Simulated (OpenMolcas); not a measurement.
# Dy³⁺ with 6 ligands (oxide): CASSCF levels and susceptibility

Which state of Dy³⁺ lies lowest among these ligands, how large is the field, and what χT follows?

The numbers are computed with OpenMolcas 26.06 (state-averaged CASSCF, spin-orbit coupling by RASSI with atomic mean-field integrals), except any that are marked as measured or tabulated.

**1. The system**

* Species: Dy³⁺ (dysprosium, Z = 66, 63 electrons)
* Basis: ANO-RCC-VDZP [7s6p4d2f1g], 152 functions with the ligands
* Scalar Hamiltonian: DKH2, point nucleus
* Inactive shells: 1s 2s 2p 3s 3p 3d 4s 4p 4d 5s 5p of the metal, and all ligand shells
* Active space: 9 electrons in 7 orbitals (4f)
* Some configurations of this space: 4f⁹
* Orbitals: optimised for the highest spin of each parity, averaged over all roots

Outer shells as boxes (Hund's rule):

4f9
```
4f [↑↓][↑↓][↑ ][↑ ][↑ ][↑ ][↑ ]
```

Dy³⁺ is taken with 6 ligands (oxide) in trigonal prism coordination (D3h) at 2.45 Å, a polar angle of 47.6° against the regular 49.1°. A charge of +1.5 e stands 2.8 Å behind each ligand. Ligand basis ANO-RCC-VDZP. The distances are assumed, not relaxed.

```xyz
7

Dy    0.0000    0.0000    0.0000
O     1.8100    0.0000    1.6512
O    -0.9050    1.5675    1.6512
O    -0.9050   -1.5675    1.6512
O     1.8100    0.0000   -1.6512
O    -0.9050    1.5675   -1.6512
O    -0.9050   -1.5675   -1.6512
```

Each step is its own input file, run in one work folder so that later steps find the files of earlier ones. Labels, J, g values, rates, χT and fits are worked out afterwards by a script from the matrices that RASSI stores.

**2. GATEWAY and SEWARD: basis and integrals**

The input, a.inp:

```
&GATEWAY
Coord
7

Dy 0.0 0.0 0.0
O 1.809994 0.000000 1.651188
O -0.904997 1.567501 1.651188
O -0.904997 -1.567501 1.651188
O 1.809994 0.000000 -1.651188
O -0.904997 1.567501 -1.651188
O -0.904997 -1.567501 -1.651188
Basis=Dy.ANO-RCC-VDZP,O.ANO-RCC-VDZP
Group=NoSym
NoMove
AngMom=0.0 0.0 0.0
AMFI
RICD
XField
6 Angstrom 0
3.878559 0.000000 3.538260 1.500000
-1.939279 3.358931 3.538260 1.500000
-1.939279 -3.358931 3.538260 1.500000
3.878559 0.000000 -3.538260 1.500000
-1.939279 3.358931 -3.538260 1.500000
-1.939279 -3.358931 -3.538260 1.500000
&SEWARD
```

Launch:

```console
$ OMP_NUM_THREADS=1 MOLCAS_MEM=2457 MOLCAS_PROJECT=a pymolcas a.inp > a.log
```

The program printed:

```text
Basis set label: DY.ANO-RCC...7S6P4D2F1G.

      Electronic valence basis set:
      ------------------
      Associated Effective Charge  66.000000 au
      Associated Actual Charge     66.000000 au
      Nuclear Model: Point charge

      Shell  nPrim  nBasis  Cartesian Spherical Contaminant
         s      25       7        X
         p      22       6        X
         d      15       4                 X
         f      11       2                 X
         g       4       1                 X
                  Relativistic Douglas-Kroll-Hess integrals:
                    - DKH order of Hamiltonian: 2
                    - DKH order of Properties : 0
                  Atomic mean-field integrals
```

**3. CASSCF: sextets, 21 roots**

The input, a.inp:

```
&RASSCF
FileOrb=start.orb
Symmetry=1
Spin=6
nActEl=9 0 0
Inactive=57
Ras2=7
CIRoot=21 21 1
SDav=21
CIMx=300
Iter=150 100
PrWF=0.3
OrbListing=Nothing
MaxOrb=0
LevShft=1.0
>>> COPY $Project.JobIph JOB001
```

start.orb holds start orbitals that the driver prepared beforehand, or those of the step before.

The program printed:

```text
Wave function specifications:
      -----------------------------

      Number of closed shell electrons         114
      Number of electrons in active shells       9
      Max number of holes in RAS1 space          0
      Max nr of electrons in RAS3 space          0
      Number of inactive orbitals               57
      Number of active orbitals                  7
      Number of secondary orbitals              88
      Spin quantum number                      2.5
      State symmetry                             1
Orbital specifications:
      -----------------------

      Symmetry species                           1
                                                 a
      Frozen orbitals                            0
      Inactive orbitals                         57
      Active orbitals                            7
      RAS1 orbitals                              0
      RAS2 orbitals                              7
      RAS3 orbitals                              0
      Secondary orbitals                        88
      Deleted orbitals                           0
      Number of basis functions                152
      Number of CSFs                            21
      Number of root(s) required                21
      Iter CI   SX   CI       RASSCF       Energy    max ROT     max BLB   max BLB  Level Ln srch  Step   QN
          iter iter root      energy       change     param      element    value   shift minimum  type update
 Nr of preliminary CI iterations:   1
      Total energies have been shifted. Add               -12000.00 au
        1   1    9    0  -595.75080095    0.00E+00  -8.12E-02   31 101 1 -6.56E-01*  1.61   0.00    SX    NO
        2   1   10    0  -598.04354295   -2.29E+00* -6.65E-02   32 102 1 -3.57E-01*  1.10   0.00    SX    NO
        3   1   11    0  -598.85997077   -8.16E-01* -2.72E-02   30 100 1 -1.08E-01*  0.96   0.00    SX    NO
        4   1   11    0  -598.99277667   -1.33E-01* -8.87E-03   29  99 1  6.79E-02*  0.89   0.00    SX    NO
        5   1   10    0  -599.02866386   -3.59E-02* -1.08E-02   29  99 1  3.20E-02*  0.89   2.50    LS   YES
        6   1   10    0  -599.05005705   -2.14E-02* -9.20E-03   22  93 1 -1.64E-02*  0.89   1.36    QN   YES
        7   1   10    0  -599.05822594   -8.17E-03* -1.15E-02   54 144 1 -1.92E-02*  0.86   1.64    QN   YES
        8   1    9    0  -599.06309388   -4.87E-03* -5.66E-03   29  99 1 -1.23E-02*  0.88   1.32    QN   YES
        9   1    9    0  -599.06433368   -1.24E-03* -2.71E-03   22  93 1  3.64E-03*  0.87   1.30    QN   YES
       10   1    9    0  -599.06466252   -3.29E-04* -1.55E-03   54 144 1  1.88E-03*  0.88   1.47    QN   YES
       11   1    8    0  -599.06477874   -1.16E-04* -7.03E-04   29  99 1  1.63E-03*  0.88   1.40    QN   YES
       12   1    8    0  -599.06480774   -2.90E-05*  2.22E-04   29  99 1  4.22E-04*  0.88   1.32    QN   YES
       13   1    7    0  -599.06481322   -5.48E-06* -1.13E-04   45  68 1 -2.14E-04*  0.88   1.34    QN   YES
       14   1    7    0  -599.06481439   -1.17E-06*  5.79E-05   29  99 1 -1.22E-04*  0.88   1.35    QN   YES
       15   1    6    0  -599.06481466   -2.74E-07*  2.07E-05   42 117 1  4.39E-05   0.88   1.33    QN   YES
       16   1    6    0  -599.06481473   -6.50E-08*  1.24E-05   42 117 1  2.31E-05   0.88   1.42    QN   YES
       17   1    6    0  -599.06481475   -2.05E-08*  9.69E-06   29  99 1  1.78E-05   0.88   1.48    QN   YES
       18   1    5    0  -599.06481476   -7.74E-09  -7.98E-06   32  86 1  8.84E-06   0.88   1.41    QN   YES
      Convergence after 18 iterations
       19   1    5    0  -599.06481476   -2.75E-09  -7.98E-06   32  86 1  5.44E-06   0.88   1.41    QN   YES
      Natural orbitals and occupation numbers for root  1
      sym 1:   1.496796   1.503201   1.000003   1.000003   1.503201   1.496796   1.000000
      Natural orbitals and occupation numbers for root  2
      sym 1:   1.496796   1.496796   1.000000   1.000003   1.503201   1.503201   1.000003
      Natural orbitals and occupation numbers for root  3
      sym 1:   1.490026   1.000000   1.490026   1.000110   1.509865   1.000110   1.509865
::    RASSCF root number  1 Total energy: -12599.10085611
::    RASSCF root number  2 Total energy: -12599.10085611
::    RASSCF root number  3 Total energy: -12599.10019706
::    RASSCF root number  4 Total energy: -12599.10019706
::    RASSCF root number  5 Total energy: -12599.09914023
::    RASSCF root number  6 Total energy: -12599.09906082
::    RASSCF root number  7 Total energy: -12599.09779667
::    RASSCF root number  8 Total energy: -12599.09779667
::    RASSCF root number  9 Total energy: -12599.09679329
::    RASSCF root number 10 Total energy: -12599.09679329
::    RASSCF root number 11 Total energy: -12599.09642320
::    RASSCF root number 12 Total energy: -12599.06515710
::    RASSCF root number 13 Total energy: -12599.06515710
::    RASSCF root number 14 Total energy: -12599.06511312
::    RASSCF root number 15 Total energy: -12599.06509141
::    RASSCF root number 16 Total energy: -12599.06509141
::    RASSCF root number 17 Total energy: -12599.06384140
::    RASSCF root number 18 Total energy: -12599.06380795
::    RASSCF root number 19 Total energy: -12598.94397848
::    RASSCF root number 20 Total energy: -12598.93898074
::    RASSCF root number 21 Total energy: -12598.93898074
```

**4. Reference wave functions, quartets, 162 roots**

The input, a.inp:

```
&RASSCF
FileOrb=start.orb
Symmetry=1
Spin=4
nActEl=9 0 0
Inactive=57
Ras2=7
CIRoot=162 162 1
SDav=224
CIMx=300
Iter=150 100
PrWF=0.3
OrbListing=Nothing
MaxOrb=0
CIOnly
LevShft=1.0
>>> COPY $Project.JobIph JOB002
```

Launch:

```console
$ OMP_NUM_THREADS=1 MOLCAS_MEM=2457 MOLCAS_PROJECT=a pymolcas a.inp > a.log
```

The program printed:

```text
Wave function specifications:
      -----------------------------

      Number of closed shell electrons         114
      Number of electrons in active shells       9
      Max number of holes in RAS1 space          0
      Max nr of electrons in RAS3 space          0
      Number of inactive orbitals               57
      Number of active orbitals                  7
      Number of secondary orbitals              88
      Spin quantum number                      1.5
      State symmetry                             1
Orbital specifications:
      -----------------------

      Symmetry species                           1
                                                 a
      Frozen orbitals                            0
      Inactive orbitals                         57
      Active orbitals                            7
      RAS1 orbitals                              0
      RAS2 orbitals                              7
      RAS3 orbitals                              0
      Secondary orbitals                        88
      Deleted orbitals                           0
      Number of basis functions                152
      Number of CSFs                           224
      Number of root(s) required               162
      Iter CI   SX   CI       RASSCF       Energy    max ROT     max BLB   max BLB  Level Ln srch  Step   QN
          iter iter root      energy       change     param      element    value   shift minimum  type update
 Nr of preliminary CI iterations:   1
        1   1    0    0-12598.92759175    0.00E+00   0.00E+00   58  70 1 -1.33E-02*  0.00   0.00    SX    NO
      Natural orbitals and occupation numbers for root  1
      sym 1:   1.377015   1.438421   1.178402   1.004322   1.385016   1.438421   1.178402
      Natural orbitals and occupation numbers for root  2
      sym 1:   1.377676   1.438417   1.178409   1.004305   1.384367   1.438417   1.178409
      Natural orbitals and occupation numbers for root  3
      sym 1:   1.417329   1.170281   1.257294   1.296998   1.426308   1.174505   1.257285
::    RASSCF root number  1 Total energy: -12598.98719647
::    RASSCF root number  2 Total energy: -12598.98719646
::    RASSCF root number  3 Total energy: -12598.98715048
::    RASSCF root number  4 Total energy: -12598.98715048
::    RASSCF root number  5 Total energy: -12598.98675381
::    RASSCF root number  6 Total energy: -12598.98675381
::    RASSCF root number  7 Total energy: -12598.98629071
::    RASSCF root number  8 Total energy: -12598.98626768
::    RASSCF root number  9 Total energy: -12598.98586954
::    RASSCF root number 10 Total energy: -12598.98586954
::    RASSCF root number 11 Total energy: -12598.98528334
::    RASSCF root number 12 Total energy: -12598.98528334
::    RASSCF root number 13 Total energy: -12598.98524876
::    RASSCF root number 14 Total energy: -12598.98524876
::    RASSCF root number 15 Total energy: -12598.98510297
::    RASSCF root number 16 Total energy: -12598.98506247
::    RASSCF root number 17 Total energy: -12598.98504253
::    RASSCF root number 18 Total energy: -12598.98495646
::    RASSCF root number 19 Total energy: -12598.98495646
::    RASSCF root number 20 Total energy: -12598.98495358
::    RASSCF root number 21 Total energy: -12598.98495358
::    RASSCF root number 22 Total energy: -12598.98490784
::    RASSCF root number 23 Total energy: -12598.98485497
::    RASSCF root number 24 Total energy: -12598.98483595
::    RASSCF root number 25 Total energy: -12598.98483185
::    RASSCF root number 26 Total energy: -12598.98483185
::    RASSCF root number 27 Total energy: -12598.98482669
::    RASSCF root number 28 Total energy: -12598.98482669
::    RASSCF root number 29 Total energy: -12598.98480766
::    RASSCF root number 30 Total energy: -12598.98478460
```

CIOnly: the orbitals of an earlier block are kept, and only the CI is solved.

**5. CASSCF: doublets, 162 roots**

The input, a.inp:

```
&RASSCF
FileOrb=start.orb
Symmetry=1
Spin=2
nActEl=9 0 0
Inactive=57
Ras2=7
CIRoot=162 162 1
SDav=490
CIMx=300
Iter=150 100
PrWF=0.3
OrbListing=Nothing
MaxOrb=0
CIOnly
LevShft=1.0
>>> COPY $Project.JobIph JOB003
```

Launch:

```console
$ OMP_NUM_THREADS=1 MOLCAS_MEM=2457 MOLCAS_PROJECT=a pymolcas a.inp > a.log
```

The program printed:

```text
Wave function specifications:
      -----------------------------

      Number of closed shell electrons         114
      Number of electrons in active shells       9
      Max number of holes in RAS1 space          0
      Max nr of electrons in RAS3 space          0
      Number of inactive orbitals               57
      Number of active orbitals                  7
      Number of secondary orbitals              88
      Spin quantum number                      0.5
      State symmetry                             1
Orbital specifications:
      -----------------------

      Symmetry species                           1
                                                 a
      Frozen orbitals                            0
      Inactive orbitals                         57
      Active orbitals                            7
      RAS1 orbitals                              0
      RAS2 orbitals                              7
      RAS3 orbitals                              0
      Secondary orbitals                        88
      Deleted orbitals                           0
      Number of basis functions                152
      Number of CSFs                           490
      Number of root(s) required               162
      Iter CI   SX   CI       RASSCF       Energy    max ROT     max BLB   max BLB  Level Ln srch  Step   QN
          iter iter root      energy       change     param      element    value   shift minimum  type update
 Nr of preliminary CI iterations:   1
        1   1    0    0-12598.89327903    0.00E+00   0.00E+00   58  70 1 -1.72E-02*  0.00   0.00    SX    NO
      Natural orbitals and occupation numbers for root  1
      sym 1:   1.353472   1.176705   1.171859   1.576222   1.373177   1.176705   1.171859
      Natural orbitals and occupation numbers for root  2
      sym 1:   1.360193   1.176578   1.171898   1.576290   1.366565   1.176578   1.171898
      Natural orbitals and occupation numbers for root  3
      sym 1:   1.360391   1.108444   1.364239   1.324430   1.387329   1.092408   1.362759
::    RASSCF root number  1 Total energy: -12598.93027375
::    RASSCF root number  2 Total energy: -12598.93027349
::    RASSCF root number  3 Total energy: -12598.93017837
::    RASSCF root number  4 Total energy: -12598.93017837
::    RASSCF root number  5 Total energy: -12598.93012356
::    RASSCF root number  6 Total energy: -12598.93012356
::    RASSCF root number  7 Total energy: -12598.92996044
::    RASSCF root number  8 Total energy: -12598.92996044
::    RASSCF root number  9 Total energy: -12598.92973829
::    RASSCF root number 10 Total energy: -12598.92968409
::    RASSCF root number 11 Total energy: -12598.92957751
::    RASSCF root number 12 Total energy: -12598.92957751
::    RASSCF root number 13 Total energy: -12598.92949643
::    RASSCF root number 14 Total energy: -12598.92949643
::    RASSCF root number 15 Total energy: -12598.92935672
::    RASSCF root number 16 Total energy: -12598.92935672
::    RASSCF root number 17 Total energy: -12598.92930811
::    RASSCF root number 18 Total energy: -12598.92275057
::    RASSCF root number 19 Total energy: -12598.92275048
::    RASSCF root number 20 Total energy: -12598.92270372
::    RASSCF root number 21 Total energy: -12598.92270372
::    RASSCF root number 22 Total energy: -12598.92243108
::    RASSCF root number 23 Total energy: -12598.92243108
::    RASSCF root number 24 Total energy: -12598.92236294
::    RASSCF root number 25 Total energy: -12598.92236294
::    RASSCF root number 26 Total energy: -12598.92209215
::    RASSCF root number 27 Total energy: -12598.92206897
::    RASSCF root number 28 Total energy: -12598.92175766
::    RASSCF root number 29 Total energy: -12598.92175766
::    RASSCF root number 30 Total energy: -12598.92153494
```

CIOnly: the orbitals of an earlier block are kept, and only the CI is solved.

[end of part 1 of 2]

Cost: the OpenMolcas run behind this (7 atoms in its input) needed 2.7 min on one thread of Arm Neoverse V1. The host was shared with other jobs.
